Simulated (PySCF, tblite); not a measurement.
# CH3I: changes of charge

What do calculations give for the changes of charge of CH3I (`CI`)?

Programs: tblite 0.8.0 and PySCF 2.14.0, with routines of our own; each step states its level. All values are computed. Atoms count from 0.

4 further runs of the same task are left out: 4 for a known fault of the program.

### Step 1. The system as given

5 atoms, charge 0, multiplicity 1; geometry from: start built from the parent or by distance geometry.

### Step 2. Geometry optimisation with GFN2-xTB

Job settings and geometry (Å):

```
{"job": {"kind": "relax", "xc": "GFN2-xTB", "basis": "xTB"}, "charge": 0, "multiplicity": 1}
C     -0.176000    -0.001600    -0.009600
I      1.920700     0.036400     0.010700
H     -0.496600    -0.828300    -0.677400
H     -0.622000    -0.176600     0.979600
H     -0.608800     0.975800    -0.337700
```

Started as:

```console
> OMP_NUM_THREADS=1 python redox_run.py task.json out
```

One launch serves the whole session: the jobs run in the order shown.

What it wrote:

```text
step      E/eV     max force
  0    -203.27880    1.844
  1    -203.33444    0.617
  2    -203.34657    0.296
  3    -203.35105    0.252
  4    -203.35807    0.227
  5    -203.35944    0.132
  6    -203.35998    0.068
  7    -203.36030    0.066
  8    -203.36060    0.062
  9    -203.36074    0.039
 10    -203.36079    0.016
 11    -203.36080    0.011
 12    -203.36081    0.004
```

The steps of the relaxation:

| step | energy from step 0 (eV) | largest force (eV/Å) |
| --- | --- | --- |
| 0 | 0.0000 | 1.8439 |
| 1 | -0.0556 | 0.6174 |
| 2 | -0.0678 | 0.2956 |
| 3 | -0.0722 | 0.2523 |
| 4 | -0.0793 | 0.2271 |
| 5 | -0.0806 | 0.1317 |
| 6 | -0.0812 | 0.0678 |
| 7 | -0.0815 | 0.0657 |
| 8 | -0.0818 | 0.0625 |
| 9 | -0.0819 | 0.0388 |
| 10 | -0.0820 | 0.0162 |
| 11 | -0.0820 | 0.0112 |
| 12 | -0.0820 | 0.0045 |

Distances of close pairs at the start and the end, largest changes first:

| bond | before (Å) | after (Å) | change (Å) |
| --- | --- | --- | --- |
| C0–I1 | 2.097 | 2.143 | +0.046 |
| C0–H4 | 1.118 | 1.082 | -0.036 |
| C0–H2 | 1.110 | 1.082 | -0.028 |
| C0–H3 | 1.099 | 1.083 | -0.017 |

The end geometry stands in the next job.

### Step 3. Harmonic vibrations with GFN2-xTB

Job settings and geometry (Å):

```
{"job": {"kind": "ir", "xc": "GFN2-xTB", "basis": "xTB"}, "charge": 0, "multiplicity": 1}
C     -0.222082    -0.004939    -0.011412
I      1.920007     0.052789     0.032854
H     -0.525273    -0.799817    -0.680743
H     -0.576472    -0.194864     0.993668
H     -0.578935     0.952537    -0.368737
```

What it wrote:

```text
mode    cm-1     km/mol
  1     574.8     34.98
  2     935.4      5.02
  3     935.6      5.00
  4    1307.8     39.82
  5    1445.0      6.31
  6    1445.2      6.25
  7    3060.9      9.75
  8    3077.9      5.40
  9    3078.0      5.44
ZPE 94.868  H(298)-E 105.550  G(298)-E 30.050 kJ/mol  S 253.23 J/(mol K)
```

The strongest bands and the atoms that carry them (share of the mass-weighted mode):

| cm⁻¹ | km/mol | atoms |
| --- | --- | --- |
| 575 | 35.0 | C0 77 %, I1 11 % |
| 935 | 5.0 | H2 48 %, H4 33 %, C0 12 % |
| 1308 | 39.8 | H3 29 %, H4 29 %, H2 29 %, C0 13 % |
| 1445 | 6.3 | H3 52 %, H4 22 %, H2 20 % |
| 1445 | 6.2 | H2 43 %, H4 41 %, H3 10 % |
| 3061 | 9.8 | H3 34 %, H4 32 %, H2 32 % |
| 3078 | 5.4 | H3 59 %, H2 18 %, H4 13 % |
| 3078 | 5.4 | H4 48 %, H2 43 % |

### Step 4. Relaxing the molecule at PBE0-D3(BJ)/ma-def2-SVP

Job settings and geometry (Å):

```
{"job": {"xc": "PBE0", "basis": "ma-def2-SVP", "d3": "d3bj", "grid": 1, "kind": "geom"}, "charge": 0, "multiplicity": 1}
C     -0.222082    -0.004939    -0.011412
I      1.920007     0.052789     0.032854
H     -0.525273    -0.799817    -0.680743
H     -0.576472    -0.194864     0.993668
H     -0.578935     0.952537    -0.368737
```

What it wrote:

```text
step   0  E = -337.54262661  max force = 0.008553
step   1  E = -337.54294923  max force = 0.001163
step   2  E = -337.54295186  max force = 0.000081
optimisation converged
```

It took 3.9 s on 1 thread of Arm Neoverse V2, shared host.

Along the way:

| step | energy from step 0 (eV) | largest force component (eV/Å) |
| --- | --- | --- |
| 0 | 0.0000 | 0.4398 |
| 1 | -0.0088 | 0.0598 |
| 2 | -0.0089 | 0.0042 |

Distances of close pairs at the start and the end, largest changes first:

| bond | before (Å) | after (Å) | change (Å) |
| --- | --- | --- | --- |
| C0–H2 | 1.082 | 1.095 | +0.013 |
| C0–H4 | 1.082 | 1.095 | +0.013 |
| C0–H3 | 1.083 | 1.095 | +0.013 |
| C0–I1 | 2.143 | 2.142 | -0.001 |

The next job starts from the end point, and lists it.

| at the end point | value |
| --- | --- |
| point group (found at 0.08 Å tolerance) | C3v |
| rotational constants (GHz, main isotopes) | 154.0, 7.485, 7.485 |
| dipole moment (D) | 1.74 |

### Step 5. Harmonic vibrations (CH₃I): PBE0-D3(BJ)/ma-def2-SVP

Job settings and geometry (Å):

```
{"job": {"xc": "PBE0", "basis": "ma-def2-SVP", "d3": "d3bj", "grid": 2, "kind": "hessian"}, "charge": 0, "multiplicity": 1}
C     -0.222243    -0.004139    -0.010924
I      1.918715     0.047111     0.027230
H     -0.528495    -0.809130    -0.687204
H     -0.573915    -0.194543     1.008515
H     -0.577041     0.966777    -0.372338
```

What it wrote:

```text
coarse grid: 20624 points
cycle   1  E = -335.8582065318  dE = -2.976e+01  |g| = 2.973e+00  |ddm| = 8.622e+00
cycle   2  E = -332.9188446680  dE =  2.939e+00  |g| = 3.057e+00  |ddm| = 9.162e+00
cycle   3  E = -337.0651417741  dE = -4.146e+00  |g| = 1.073e+00  |ddm| = 6.785e+00
cycle   4  E = -337.4757652375  dE = -4.106e-01  |g| = 4.837e-01  |ddm| = 1.929e+00
cycle   5  E = -337.5345208641  dE = -5.876e-02  |g| = 1.745e-01  |ddm| = 6.395e-01
cycle   6  E = -337.5427931833  dE = -8.272e-03  |g| = 2.043e-02  |ddm| = 1.919e-01
cycle   7  E = -337.5429499090  dE = -1.567e-04  |g| = 2.590e-03  |ddm| = 3.566e-02
cycle   8  E = -337.5429517460  dE = -1.837e-06  |g| = 5.708e-04  |ddm| = 5.150e-03
final grid: 41368 points
cycle   9  E = -337.5429582076  dE = -9.097e-09  |g| = 5.673e-04  |ddm| = 1.623e-03
cycle  10  E = -337.5429581374  dE =  7.022e-08  |g| = 7.601e-04  |ddm| = 1.499e-03
cycle  11  E = -337.5429583111  dE = -1.737e-07  |g| = 8.392e-05  |ddm| = 8.177e-04
cycle  12  E = -337.5429583134  dE = -2.242e-09  |g| = 3.638e-06  |ddm| = 1.083e-04
cycle  13  E = -337.5429583134  dE = -4.320e-12  |g| = 2.814e-07  |ddm| = 4.284e-06
converged SCF energy = -337.5429583134

mode    cm-1
  1     551.5
  2     887.9
  3     888.0
  4    1270.7
  5    1438.6
  6    1438.6
  7    3102.1
  8    3241.2
  9    3241.3
ZPE 96.059  H(298)-E 106.834  G(298)-E 31.176 kJ/mol  S 253.76 J/(mol K)
```

Run time: 18 s. Hardware: 1 thread of Arm Neoverse V2, shared host; peak memory 0.81 GiB.

Zero-point energy 96.06 kJ/mol (xTB gave 94.87).

### Step 6. Single point (CH₃I): wB97X-D3(BJ)/ma-def2-TZVP

Geometry: PBE0-D3(BJ)/ma-def2-SVP.

Job settings and geometry (Å):

```
{"job": {"kind": "sp", "xc": "wB97X", "basis": "ma-def2-TZVP", "d3": "d3bj", "grid": 2}, "charge": 0, "multiplicity": 1}
C     -0.222243    -0.004139    -0.010924
I      1.918715     0.047111     0.027230
H     -0.528495    -0.809130    -0.687204
H     -0.573915    -0.194543     1.008515
H     -0.577041     0.966777    -0.372338
```

What it wrote:

```text
coarse grid: 20624 points
cycle   1  E = -336.1471276475  dE = -4.084e+01  |g| = 3.144e+00  |ddm| = 1.928e+01
cycle   2  E = -336.6993439681  dE = -5.522e-01  |g| = 2.716e+00  |ddm| = 7.152e+00
cycle   3  E = -337.7345623640  dE = -1.035e+00  |g| = 2.147e-01  |ddm| = 2.657e+00
cycle   4  E = -337.7403414011  dE = -5.779e-03  |g| = 1.809e-01  |ddm| = 2.782e-01
cycle   5  E = -337.7465705911  dE = -6.229e-03  |g| = 1.584e-02  |ddm| = 1.123e-01
cycle   6  E = -337.7467096094  dE = -1.390e-04  |g| = 6.765e-03  |ddm| = 3.343e-02
cycle   7  E = -337.7467344203  dE = -2.481e-05  |g| = 1.483e-03  |ddm| = 1.480e-02
cycle   8  E = -337.7467358453  dE = -1.425e-06  |g| = 3.863e-04  |ddm| = 3.216e-03
final grid: 41368 points
cycle   9  E = -337.7467365435  dE = -8.935e-08  |g| = 2.098e-04  |ddm| = 9.416e-04
cycle  10  E = -337.7467365581  dE = -1.453e-08  |g| = 1.685e-04  |ddm| = 3.946e-04
cycle  11  E = -337.7467365636  dE = -5.551e-09  |g| = 3.544e-05  |ddm| = 1.493e-04
converged SCF energy = -337.7467365636
```

Wall time 1.7 s (1 thread of Arm Neoverse V2, shared host).

### Step 7. Single point (CH3I+ (doublet)): wB97X-D3(BJ)/ma-def2-TZVP

Geometry: PBE0-D3(BJ)/ma-def2-SVP, that of another charge or spin state.

Job settings and geometry (Å):

```
{"job": {"kind": "sp", "xc": "wB97X", "basis": "ma-def2-TZVP", "d3": "d3bj", "grid": 2}, "charge": 1, "multiplicity": 2}
C     -0.222243    -0.004139    -0.010924
I      1.918715     0.047111     0.027230
H     -0.528495    -0.809130    -0.687204
H     -0.573915    -0.194543     1.008515
H     -0.577041     0.966777    -0.372338
```

What it wrote:

```text
final grid: 41368 points
cycle   1  E = -337.3808771196  dE = -3.078e-02  |g| = 1.257e-01  |ddm| = 5.681e-01
cycle   2  E = -337.3843511552  dE = -3.474e-03  |g| = 8.086e-02  |ddm| = 2.765e-01
cycle   3  E = -337.3861240543  dE = -1.773e-03  |g| = 8.147e-03  |ddm| = 8.446e-02
cycle   4  E = -337.3861732530  dE = -4.920e-05  |g| = 4.081e-03  |ddm| = 1.005e-02
cycle   5  E = -337.3861914898  dE = -1.824e-05  |g| = 1.482e-03  |ddm| = 6.563e-03
cycle   6  E = -337.3861955402  dE = -4.050e-06  |g| = 5.793e-04  |ddm| = 2.976e-03
cycle   7  E = -337.3861964144  dE = -8.742e-07  |g| = 2.209e-04  |ddm| = 1.347e-03
cycle   8  E = -337.3861965518  dE = -1.373e-07  |g| = 6.289e-05  |ddm| = 7.356e-04
cycle   9  E = -337.3861965639  dE = -1.210e-08  |g| = 2.944e-05  |ddm| = 2.067e-04
cycle  10  E = -337.3861965673  dE = -3.451e-09  |g| = 9.333e-06  |ddm| = 1.365e-04
converged SCF energy = -337.3861965673
```

It took 2.7 s on 1 thread of Arm Neoverse V2, shared host.

### Step 8. Geometry optimisation with GFN2-xTB

This step treats CH3I+ (doublet), labelled `C[I+]` (the label fixes atoms and charge, not where charge and spin sit).

Job settings and geometry (Å):

```
{"job": {"kind": "relax", "xc": "GFN2-xTB", "basis": "xTB"}, "charge": 1, "multiplicity": 2}
C     -0.206000    -0.010300    -0.016200
I      1.908000     0.055800     0.004200
H     -0.511000    -0.816700    -0.684000
H     -0.576400    -0.179900     0.987900
H     -0.580300     0.962900    -0.361000
```

What it wrote:

```text
step      E/eV     max force
  0    -188.34223    0.448
  1    -188.34587    0.161
  2    -188.34716    0.109
  3    -188.34791    0.083
  4    -188.34834    0.070
  5    -188.34870    0.064
  6    -188.34894    0.056
  7    -188.34905    0.034
  8    -188.34908    0.013
  9    -188.34908    0.009
```

The steps of the relaxation:

| step | energy from step 0 (eV) | largest force (eV/Å) |
| --- | --- | --- |
| 0 | 0.0000 | 0.4481 |
| 1 | -0.0036 | 0.1613 |
| 2 | -0.0049 | 0.1092 |
| 3 | -0.0057 | 0.0829 |
| 4 | -0.0061 | 0.0703 |
| 5 | -0.0065 | 0.0636 |
| 6 | -0.0067 | 0.0558 |
| 7 | -0.0068 | 0.0345 |
| 8 | -0.0068 | 0.0130 |
| 9 | -0.0068 | 0.0091 |

Distances of close pairs at the start and the end, largest changes first:

| bond | before (Å) | after (Å) | change (Å) |
| --- | --- | --- | --- |
| C0–H3 | 1.084 | 1.097 | +0.014 |
| C0–I1 | 2.115 | 2.124 | +0.009 |
| C0–H2 | 1.091 | 1.097 | +0.006 |
| C0–H4 | 1.098 | 1.097 | -0.001 |

The end geometry stands in the next job.

### Step 9. Vibrational analysis with GFN2-xTB

Job settings and geometry (Å):

```
{"job": {"kind": "ir", "xc": "GFN2-xTB", "basis": "xTB"}, "charge": 1, "multiplicity": 2}
C     -0.207786    -0.003480    -0.015834
I      1.914936     0.057939     0.011267
H     -0.523704    -0.810870    -0.687803
H     -0.567995    -0.193468     1.002905
H     -0.581185     0.961660    -0.379627
```

What it wrote:

```text
mode    cm-1     km/mol
  1     570.2     15.21
  2     807.4     35.20
  3     808.7     34.78
  4    1164.2     75.86
  5    1165.3     75.03
  6    1230.3     30.15
  7    2896.4     85.20
  8    2897.4     84.75
  9    2903.2     91.40
ZPE 86.388  H(298)-E 97.309  G(298)-E 19.794 kJ/mol  S 259.99 J/(mol K)
```

Which atoms move in the most intense modes:

| cm⁻¹ | km/mol | atoms |
| --- | --- | --- |
| 807 | 35.2 | H2 45 %, H4 27 %, C0 14 %, H3 13 % |
| 809 | 34.8 | H3 44 %, H4 30 %, C0 14 %, H2 12 % |
| 1164 | 75.9 | H2 44 %, H4 35 %, H3 17 % |
| 1165 | 75.0 | H3 47 %, H4 29 %, H2 20 % |
| 1230 | 30.1 | H3 29 %, H4 29 %, H2 29 %, C0 12 % |
| 2896 | 85.2 | H3 69 %, H2 20 % |
| 2897 | 84.8 | H4 54 %, H2 34 % |
| 2903 | 91.4 | H2 40 %, H4 37 %, H3 22 % |

### Step 10. Relaxing the molecule at PBE0-D3(BJ)/ma-def2-SVP

This step treats CH3I+ (doublet), labelled `C[I+]` (the label fixes atoms and charge, not where charge and spin sit).

Job settings and geometry (Å):

```
{"job": {"xc": "PBE0", "basis": "ma-def2-SVP", "d3": "d3bj", "grid": 1, "kind": "geom"}, "charge": 1, "multiplicity": 2}
C     -0.207786    -0.003480    -0.015834
I      1.914936     0.057939     0.011267
H     -0.523704    -0.810870    -0.687803
H     -0.567995    -0.193468     1.002905
H     -0.581185     0.961660    -0.379627
```

What it wrote:

```text
step   0  E = -337.18382374  max force = 0.008930
step   1  E = -337.17735454  max force = 0.033675
step   2  E = -337.18341979  max force = 0.013219
step   3  E = -337.18455177  max force = 0.003725
step   4  E = -337.18459608  max force = 0.000782
step   5  E = -337.18459940  max force = 0.000131
optimisation converged
```

Run time: 15 s. Hardware: 1 thread of Arm Neoverse V2, shared host.

Relaxation path: (the energy doesn't fall at every step)

| step | energy from step 0 (eV) | largest force component (eV/Å) |
| --- | --- | --- |
| 0 | 0.0000 | 0.4592 |
| 1 | 0.1760 | 1.7316 |
| 2 | 0.0110 | 0.6797 |
| 3 | -0.0198 | 0.1915 |
| 4 | -0.0210 | 0.0402 |
| 5 | -0.0211 | 0.0067 |

Distances of close pairs at the start and the end, largest changes first:

| bond | before (Å) | after (Å) | change (Å) |
| --- | --- | --- | --- |
| C0–H4 | 1.097 | 1.104 | +0.007 |
| C0–I1 | 2.124 | 2.130 | +0.006 |
| C0–H2 | 1.097 | 1.098 | +0.001 |
| C0–H3 | 1.097 | 1.096 | -0.001 |

The next job starts from the end point, and lists it.

| at the end point | value |
| --- | --- |
| point group (found at 0.08 Å tolerance) | C3v |
| rotational constants (GHz, main isotopes) | 150.2, 7.605, 7.596 |
| ⟨S²⟩ | 0.753 |

### Step 11. Harmonic vibrations (CH3I+ (doublet), C[I+]): PBE0-D3(BJ)/ma-def2-SVP

Job settings and geometry (Å):

```
{"job": {"xc": "PBE0", "basis": "ma-def2-SVP", "d3": "d3bj", "grid": 2, "kind": "hessian"}, "charge": 1, "multiplicity": 2}
C      0.243569    -0.035321    -0.027520
I     -1.850831     0.247229     0.239812
H      0.747256     0.794492     0.486369
H      0.499642    -1.031070     0.353127
H      0.391041     0.039267    -1.119467
```

What it wrote:

```text
coarse grid: 20624 points
cycle   1  E = -335.1628690347  dE = -2.907e+01  |g| = 2.140e+00  |ddm| = 6.096e+00
cycle   2  E = -331.2697836652  dE =  3.893e+00  |g| = 2.557e+00  |ddm| = 7.960e+00
cycle   3  E = -336.3346420785  dE = -5.065e+00  |g| = 9.003e-01  |ddm| = 6.580e+00
cycle   4  E = -336.9460767870  dE = -6.114e-01  |g| = 6.192e-01  |ddm| = 1.691e+00
cycle   5  E = -337.1475430674  dE = -2.015e-01  |g| = 2.155e-01  |ddm| = 4.676e-01
cycle   6  E = -337.1774825645  dE = -2.994e-02  |g| = 9.914e-02  |ddm| = 2.448e-01
cycle   7  E = -337.1844969788  dE = -7.014e-03  |g| = 1.080e-02  |ddm| = 1.226e-01
cycle   8  E = -337.1845814866  dE = -8.451e-05  |g| = 3.026e-03  |ddm| = 1.527e-02
cycle   9  E = -337.1845898336  dE = -8.347e-06  |g| = 6.585e-04  |ddm| = 5.352e-03
final grid: 41368 points
cycle  10  E = -337.1845979730  dE = -7.191e-07  |g| = 4.656e-04  |ddm| = 2.241e-03
cycle  11  E = -337.1845982635  dE = -2.905e-07  |g| = 4.923e-04  |ddm| = 1.815e-03
cycle  12  E = -337.1845985143  dE = -2.509e-07  |g| = 1.687e-04  |ddm| = 8.906e-04
cycle  13  E = -337.1845987007  dE = -1.864e-07  |g| = 1.362e-04  |ddm| = 1.100e-03
cycle  14  E = -337.1845990486  dE = -3.479e-07  |g| = 1.213e-04  |ddm| = 2.188e-03
cycle  15  E = -337.1845995158  dE = -4.673e-07  |g| = 1.181e-04  |ddm| = 3.055e-03
cycle  16  E = -337.1846009466  dE = -1.431e-06  |g| = 1.071e-04  |ddm| = 9.989e-03
cycle  17  E = -337.1846053775  dE = -4.431e-06  |g| = 1.156e-04  |ddm| = 4.276e-02
cycle  18  E = -337.1846053836  dE = -6.034e-09  |g| = 1.086e-04  |ddm| = 6.671e-05
cycle  19  E = -337.1846070091  dE = -1.626e-06  |g| = 1.498e-04  |ddm| = 3.828e-02
cycle  20  E = -337.1846069901  dE =  1.899e-08  |g| = 4.199e-05  |ddm| = 2.451e-03
cycle  21  E = -337.1846070900  dE = -9.990e-08  |g| = 5.429e-05  |ddm| = 1.013e-02
cycle  22  E = -337.1846070939  dE = -3.865e-09  |g| = 1.569e-05  |ddm| = 7.574e-04
cycle  23  E = -337.1846070945  dE = -6.305e-10  |g| = 9.085e-06  |ddm| = 7.361e-04
cycle  24  E = -337.1846070946  dE = -7.469e-11  |g| = 1.777e-06  |ddm| = 8.618e-05
converged SCF energy = -337.1846070946

mode    cm-1
  1     311.0
  2     496.2
  3     838.8
  4    1205.3
  5    1254.6
  6    1389.1
  7    3046.6
  8    3139.9
  9    3211.3
ZPE 89.079  H(298)-E 100.935  G(298)-E 21.815 kJ/mol  S 265.37 J/(mol K)
```

It took 30 s on 1 thread of Arm Neoverse V2, shared host; peak memory 0.87 GiB.

Zero-point energy 89.08 kJ/mol (xTB gave 86.39).

### Step 12. Single point (CH3I): wB97X-D3(BJ)/ma-def2-TZVP

Geometry: PBE0-D3(BJ)/ma-def2-SVP, that of another charge or spin state.

Job settings and geometry (Å):

```
{"job": {"kind": "sp", "xc": "wB97X", "basis": "ma-def2-TZVP", "d3": "d3bj", "grid": 2}, "charge": 0, "multiplicity": 1}
C      0.243569    -0.035321    -0.027520
I     -1.850831     0.247229     0.239812
H      0.747256     0.794492     0.486369
H      0.499642    -1.031070     0.353127
H      0.391041     0.039267    -1.119467
```

What it wrote:

```text
coarse grid: 20624 points
cycle   1  E = -336.1416010084  dE = -4.083e+01  |g| = 3.150e+00  |ddm| = 1.929e+01
cycle   2  E = -336.6898582738  dE = -5.483e-01  |g| = 2.725e+00  |ddm| = 7.162e+00
cycle   3  E = -337.7339600410  dE = -1.044e+00  |g| = 2.127e-01  |ddm| = 2.655e+00
cycle   4  E = -337.7397367588  dE = -5.777e-03  |g| = 1.794e-01  |ddm| = 2.775e-01
cycle   5  E = -337.7458926198  dE = -6.156e-03  |g| = 1.597e-02  |ddm| = 1.113e-01
cycle   6  E = -337.7460342183  dE = -1.416e-04  |g| = 6.821e-03  |ddm| = 3.318e-02
cycle   7  E = -337.7460595411  dE = -2.532e-05  |g| = 1.514e-03  |ddm| = 1.489e-02
cycle   8  E = -337.7460610290  dE = -1.488e-06  |g| = 3.901e-04  |ddm| = 3.289e-03
final grid: 41368 points
cycle   9  E = -337.7460652968  dE = -1.018e-07  |g| = 2.065e-04  |ddm| = 1.018e-03
cycle  10  E = -337.7460653138  dE = -1.704e-08  |g| = 1.589e-04  |ddm| = 4.214e-04
cycle  11  E = -337.7460653192  dE = -5.383e-09  |g| = 3.850e-05  |ddm| = 1.518e-04
converged SCF energy = -337.7460653192
```

Run time: 1.6 s. Hardware: 1 thread of Arm Neoverse V2, shared host.

### Step 13. Single point (CH3I+ (doublet), C[I+]): wB97X-D3(BJ)/ma-def2-TZVP

Geometry: PBE0-D3(BJ)/ma-def2-SVP.

Job settings and geometry (Å):

```
{"job": {"kind": "sp", "xc": "wB97X", "basis": "ma-def2-TZVP", "d3": "d3bj", "grid": 2}, "charge": 1, "multiplicity": 2}
C      0.243569    -0.035321    -0.027520
I     -1.850831     0.247229     0.239812
H      0.747256     0.794492     0.486369
H      0.499642    -1.031070     0.353127
H      0.391041     0.039267    -1.119467
```

What it wrote:

```text
final grid: 41368 points
cycle   1  E = -337.3816572416  dE = -3.052e-02  |g| = 1.255e-01  |ddm| = 5.670e-01
cycle   2  E = -337.3851122973  dE = -3.455e-03  |g| = 8.098e-02  |ddm| = 2.761e-01
cycle   3  E = -337.3868954469  dE = -1.783e-03  |g| = 8.178e-03  |ddm| = 8.461e-02
cycle   4  E = -337.3869451434  dE = -4.970e-05  |g| = 4.096e-03  |ddm| = 1.008e-02
cycle   5  E = -337.3869636472  dE = -1.850e-05  |g| = 1.497e-03  |ddm| = 6.617e-03
cycle   6  E = -337.3869678334  dE = -4.186e-06  |g| = 5.864e-04  |ddm| = 3.032e-03
cycle   7  E = -337.3869687383  dE = -9.049e-07  |g| = 2.227e-04  |ddm| = 1.369e-03
cycle   8  E = -337.3869688763  dE = -1.381e-07  |g| = 6.030e-05  |ddm| = 7.388e-04
cycle   9  E = -337.3869688872  dE = -1.088e-08  |g| = 2.832e-05  |ddm| = 1.946e-04
cycle  10  E = -337.3869688904  dE = -3.213e-09  |g| = 9.479e-06  |ddm| = 1.296e-04
converged SCF energy = -337.3869688904
```

Wall time 2.7 s (1 thread of Arm Neoverse V2, shared host).

### Step 14. Single point (CH3I− (doublet)): wB97X-D3(BJ)/ma-def2-TZVP

Geometry: PBE0-D3(BJ)/ma-def2-SVP, that of another charge or spin state.

Job settings and geometry (Å):

```
{"job": {"kind": "sp", "xc": "wB97X", "basis": "ma-def2-TZVP", "d3": "d3bj", "grid": 2}, "charge": -1, "multiplicity": 2}
C     -0.222243    -0.004139    -0.010924
I      1.918715     0.047111     0.027230
H     -0.528495    -0.809130    -0.687204
H     -0.573915    -0.194543     1.008515
H     -0.577041     0.966777    -0.372338
```

What it wrote:

```text
final grid: 41368 points
cycle   1  E = -337.7187832181  dE = -4.341e-03  |g| = 9.820e-02  |ddm| = 5.887e-01
cycle   2  E = -337.7190788442  dE = -2.956e-04  |g| = 1.024e-01  |ddm| = 4.186e-01
cycle   3  E = -337.7233925092  dE = -4.314e-03  |g| = 8.828e-03  |ddm| = 1.590e-01
cycle   4  E = -337.7234394698  dE = -4.696e-05  |g| = 2.856e-03  |ddm| = 3.807e-02
cycle   5  E = -337.7234774564  dE = -3.799e-05  |g| = 1.368e-03  |ddm| = 7.887e-02
cycle   6  E = -337.7234968804  dE = -1.942e-05  |g| = 7.740e-04  |ddm| = 9.959e-02
cycle   7  E = -337.7235038945  dE = -7.014e-06  |g| = 3.374e-04  |ddm| = 8.973e-02
cycle   8  E = -337.7235057548  dE = -1.860e-06  |g| = 2.545e-04  |ddm| = 4.814e-02
cycle   9  E = -337.7235069183  dE = -1.164e-06  |g| = 2.101e-04  |ddm| = 3.894e-02
cycle  10  E = -337.7235081043  dE = -1.186e-06  |g| = 1.602e-04  |ddm| = 4.925e-02
cycle  11  E = -337.7235090234  dE = -9.191e-07  |g| = 1.224e-04  |ddm| = 5.529e-02
cycle  12  E = -337.7235093305  dE = -3.071e-07  |g| = 6.364e-05  |ddm| = 2.617e-02
cycle  13  E = -337.7235094615  dE = -1.309e-07  |g| = 3.686e-05  |ddm| = 2.179e-02
cycle  14  E = -337.7235094860  dE = -2.456e-08  |g| = 1.044e-05  |ddm| = 7.797e-03
cycle  15  E = -337.7235094870  dE = -1.009e-09  |g| = 5.639e-06  |ddm| = 1.030e-03
converged SCF energy = -337.7235094870
```

Wall time 3.8 s (1 thread of Arm Neoverse V2, shared host).

(Continued in part 2 of 2.)
